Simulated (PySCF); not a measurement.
# One shape, several levels: C2H3FSn (SMILES C#[C][SnH2][F])

Wanted: a comparison of 6 runs (HF/3-21G, HF/def2-SVP, PBE0/def2-SVP, B3LYP/def2-TZVP, MP2/3-21G, MP2/def2-TZVP) of C2H3FSn. 

The calculation is run with PySCF 2.14.0.

### Step 1. Starting point

The species is C2H3FSn (7 atoms), meant as a singlet with charge 0. As SMILES, `C#[C][SnH2][F]`. The coordinates come from a PBE0-D4/def2-TZVP relaxation.

Bond lengths: C1–C2 1.206 Å, C2–Sn3 2.069 Å, Sn3–F4 1.920 Å, C1–H5 1.067 Å, Sn3–H6 1.696 Å, Sn3–H7 1.696 Å. Angles: C1–C2–Sn3 178.5°, C2–Sn3–F4 105.1°, C2–C1–H5 179.4°, C2–Sn3–H6 111.6°, C2–Sn3–H7 111.6°, F4–Sn3–H6 105.3°, F4–Sn3–H7 105.3°, H6–Sn3–H7 116.8°.

### Step 2. Energy and gradient at HF/3-21G (run 1)

job.py

```python
import pyscf.grad
from pyscf import gto

mol = gto.M(
    atom='''
C    0.540900  -2.061700   0.309600
C    0.260900  -0.899800   0.149300
Sn  -0.181000   1.107500  -0.090800
F   -1.624000   1.153600  -1.356400
H    0.780800  -3.092100   0.444400
H   -0.810500   1.782100   1.331900
H    1.094200   1.942400  -0.833800
''',
    charge=0,
    max_memory=1860,
    spin=0,
    basis='3-21g',
    verbose=3,
)

calc0 = mol.RHF()
calc0.conv_tol = 1e-10
calc0.kernel()
if not calc0.converged:
    calc0 = calc0.newton().run(calc0.mo_coeff, calc0.mo_occ)

e_final = calc0.e_tot
print('E = %.10f Eh' % e_final)
grad = calc0.Gradients().kernel()
dip = calc0.dip_moment()
pop, q = calc0.mulliken_pop()
```

Started as:

```
$ OMP_NUM_THREADS=1 python job.py
```

What it wrote:

```text
converged SCF energy = -6172.20384989518
E = -6172.2038498952 Eh
--------------- RHF gradients ---------------
         x                y                z
0 C     0.0042791876    -0.0101952164     0.0030059260
1 C    -0.0112998896     0.0293370878    -0.0077658327
2 Sn     0.0222481281     0.0010537346     0.0196195589
3 F    -0.0099943893    -0.0006199529    -0.0088322217
4 H     0.0023940275    -0.0114600659     0.0012600519
5 H     0.0006070207    -0.0036821622    -0.0086679940
6 H    -0.0082340849    -0.0044334249     0.0013805117
----------------------------------------------
Dipole moment(X, Y, Z, Debye):  2.27672, -0.38457,  1.97351
 ** Mulliken pop  **
pop of  0 C 1s            1.98722
pop of  0 C 2s            0.43161
pop of  0 C 3s            0.78924
pop of  0 C 2px           0.43952
pop of  0 C 2py           0.66558
pop of  0 C 2pz           0.43137
pop of  0 C 3px           0.53819
pop of  0 C 3py           0.58362
pop of  0 C 3pz           0.53614
pop of  1 C 1s            1.98799
pop of  1 C 2s            0.39761
pop of  1 C 3s            0.75502
pop of  1 C 2px           0.44291
pop of  1 C 2py           0.62975
pop of  1 C 2pz           0.43498
pop of  1 C 3px           0.59465
pop of  1 C 3py           0.67281
pop of  1 C 3pz           0.58808
pop of  2 Sn 1s           1.99988
pop of  2 Sn 2s           1.99985
pop of  2 Sn 3s           1.99611
pop of  2 Sn 4s           1.99765
pop of  2 Sn 5s           0.71775
pop of  2 Sn 6s           0.22037
pop of  2 Sn 2px          1.99944
pop of  2 Sn 2py          1.99942
pop of  2 Sn 2pz          1.99945
pop of  2 Sn 3px          1.99867
pop of  2 Sn 3py          1.99865
pop of  2 Sn 3pz          1.99870
pop of  2 Sn 4px          1.98215
pop of  2 Sn 4py          1.98274
pop of  2 Sn 4pz          1.98261
pop of  2 Sn 5px          0.42452
pop of  2 Sn 5py          0.41335
pop of  2 Sn 5pz          0.45775
pop of  2 Sn 6px          0.07056
pop of  2 Sn 6py          0.06372
pop of  2 Sn 6pz          0.08661
pop of  2 Sn 3dxy         1.99934
pop of  2 Sn 3dyz         1.99954
pop of  2 Sn 3dz^2        1.99914
pop of  2 Sn 3dxz         1.99915
pop of  2 Sn 3dx2-y2      1.99809
pop of  2 Sn 4dxy         1.99765
pop of  2 Sn 4dyz         1.99749
pop of  2 Sn 4dz^2        1.99815
pop of  2 Sn 4dxz         1.99582
pop of  2 Sn 4dx2-y2      1.99713
pop of  3 F 1s            1.98435
pop of  3 F 2s            0.43721
pop of  3 F 3s            1.54446
pop of  3 F 2px           0.78671
pop of  3 F 2py           0.86188
pop of  3 F 2pz           0.80422
pop of  3 F 3px           1.02071
pop of  3 F 3py           1.08152
pop of  3 F 3pz           1.03432
pop of  4 H 1s            0.45269
pop of  4 H 2s            0.20985
pop of  5 H 1s            0.39383
pop of  5 H 2s            0.85833
pop of  6 H 1s            0.39384
pop of  6 H 2s            0.85832
 ** Mulliken atomic charges  **
charge of    0C =     -0.40251
charge of    1C =     -0.50380
charge of    2Sn =      1.62855
charge of    3F =     -0.55538
charge of    4H =      0.33746
charge of    5H =     -0.25216
charge of    6H =     -0.25216
```

Wall time 4.2 s (1 thread of Intel Xeon at 2.70GHz, shared host); peak memory 0.13 GiB.

### Step 3. Energy and forces at HF/def2-SVP (core potential) (run 2)

job.py

```python
from pyscf import gto, scf

mol = gto.M(
    atom='''
C    0.540900  -2.061700   0.309600
C    0.260900  -0.899800   0.149300
Sn  -0.181000   1.107500  -0.090800
F   -1.624000   1.153600  -1.356400
H    0.780800  -3.092100   0.444400
H   -0.810500   1.782100   1.331900
H    1.094200   1.942400  -0.833800
''',
    verbose=4,
    ecp={'Sn': 'def2-svp'},
    basis='def2-svp',
    max_memory=1860,
    spin=0,
)

mf = scf.RHF(mol)
mf.conv_tol = 1e-10
mf.kernel()
if not mf.converged:
    mf = mf.newton().run(mf.mo_coeff, mf.mo_occ)

e_final = mf.e_tot
print('E = %.10f Eh' % e_final)
grad = mf.nuc_grad_method().kernel()
dip = mf.dip_moment()
pop, q = mf.mulliken_pop()
```

Started as:

```
$ OMP_NUM_THREADS=1 python job.py
```

What it wrote:

```text
PySCF version 2.14.0

[... 67 lines left out ...]
converged SCF energy = -390.067552200325
[... 14 lines left out ...]
Dipole moment(X, Y, Z, Debye):  2.40357, -0.29812,  2.09149
[... 91 lines left out ...]
charge of    6H =     -0.14816
```

Wall time 8.7 s (1 thread of Intel Xeon at 2.70GHz, shared host); peak memory 0.16 GiB.

Runs 3 to 5 aren't shown in full; the table further down has their settings and results.

### Step 4. Energy and gradient at MP2/def2-TZVP (core potential) (run 6)

run.py

```python
import pyscf.grad
from pyscf import gto, scf, mp

mol = gto.M(
    atom='''
C      1.022153    -3.896048     0.585059
C      0.493030    -1.700376     0.282136
Sn    -0.342040     2.092872    -0.171587
F     -3.068915     2.179988    -2.563225
H      1.475498    -5.843222     0.839794
H     -1.531623     3.367681     2.516926
H      2.067738     3.670604    -1.575654
''',
    basis='def2-tzvp',
    unit='bohr',
    verbose=4,
    charge=0,
    spin=0,
    max_memory=1860,
    ecp={'Sn': 'def2-svp'},
)

calc0 = scf.RHF(mol)
calc0.conv_tol = 1e-10
calc0.kernel()
if not calc0.converged:
    calc0 = calc0.newton().run(calc0.mo_coeff, calc0.mo_occ)

pt = mp.MP2(calc0, frozen=7).run()
e_tot = pt.e_tot
print('Final energy', e_tot)
grad = pt.Gradients().kernel()
calc0.analyze()
```

Started as:

```
$ OMP_NUM_THREADS=1 python run.py
```

What it wrote:

```text
PySCF version 2.14.0

[... 97 lines left out ...]
MO #2   energy= -11.2522289063157  occ= 2
[... 19 lines left out ...]
MO #22  energy= -0.417421561917482 occ= 2
[... 19 lines left out ...]
MO #42  energy= 0.466809517303571  occ= 0
[... 19 lines left out ...]
MO #62  energy= 1.05920765682883   occ= 0
[... 19 lines left out ...]
MO #82  energy= 1.79902506570314   occ= 0
[... 19 lines left out ...]
MO #102 energy= 2.68791633864765   occ= 0
[... 19 lines left out ...]
MO #122 energy= 3.32006056382773   occ= 0
[... 19 lines left out ...]
MO #142 energy= 7.44144808464268   occ= 0
[... 20 lines left out ...]
WARN: Weak orthogonality for localized orbitals 3.065943741573959e-09
[... 172 lines left out ...]
Dipole moment(X, Y, Z, Debye):  2.30608, -0.25581,  2.00891
```

Wall time 2 min (1 thread of Intel Xeon at 2.70GHz, shared host); peak memory 1.9 GiB.

### Step 5. Overview of the runs

```tsv
run	level	core potential	integration grid	energy (Eh)	dipole moment (D) of the reference	HOMO energy (eV)	LUMO energy (eV)	wall time
1	HF/3-21G	–	–	-6172.203850	3.04	-11.18	2.73	4.2 s
2	HF/def2-SVP (core potential)	def2-svp	–	-390.067552	3.20	-11.25	2.29	8.7 s
3	PBE0/def2-SVP (core potential)	def2-svp	5	-391.755736	2.74	-8.44	-0.85	29 s
4	B3LYP/def2-TZVP (core potential)	def2-svp	5	-392.254987	2.75	-8.26	-1.33	97 s
5	MP2/3-21G	–	–	-6172.554294	3.04	-11.18	2.73	7.5 s
6	MP2/def2-TZVP (core potential)	def2-svp	–	-391.166366	3.07	-11.23	1.77	2 min
```

### Step 6. What came out

```
                                          quantity          value
                               run 6: total energy  -391.16637 Eh
       run 6: dipole moment (Hartree–Fock density)         3.07 D
        run 6: HOMO energy (Hartree–Fock orbitals)      -11.23 eV
        run 6: LUMO energy (Hartree–Fock orbitals)        1.77 eV
      run 6: HOMO–LUMO gap (Hartree–Fock orbitals)       12.99 eV
run 6: correlation energy (7 core orbitals frozen)     -866.6 mEh
                   run 6: largest force on an atom     1.843 eV/Å
```

Over runs 1, 2, 3, 4 the dipole moment (its size) runs from 2.74 D (PBE0/def2-SVP) to 3.20 D (HF/def2-SVP). Over runs 1, 2, 3, 4 the HOMO–LUMO gap runs from 6.93 eV (B3LYP/def2-TZVP) to 13.91 eV (HF/3-21G). The two ends differ in method and basis and core potential. Totals of different functionals can't be ranked against each other. Some runs of one species differ in core potentials or relativity; totals across that change don't compare. In runs 1, 5 relativity is left out where basis or elements ask for it. All runs together took 4.4 min, the longest 2 min.
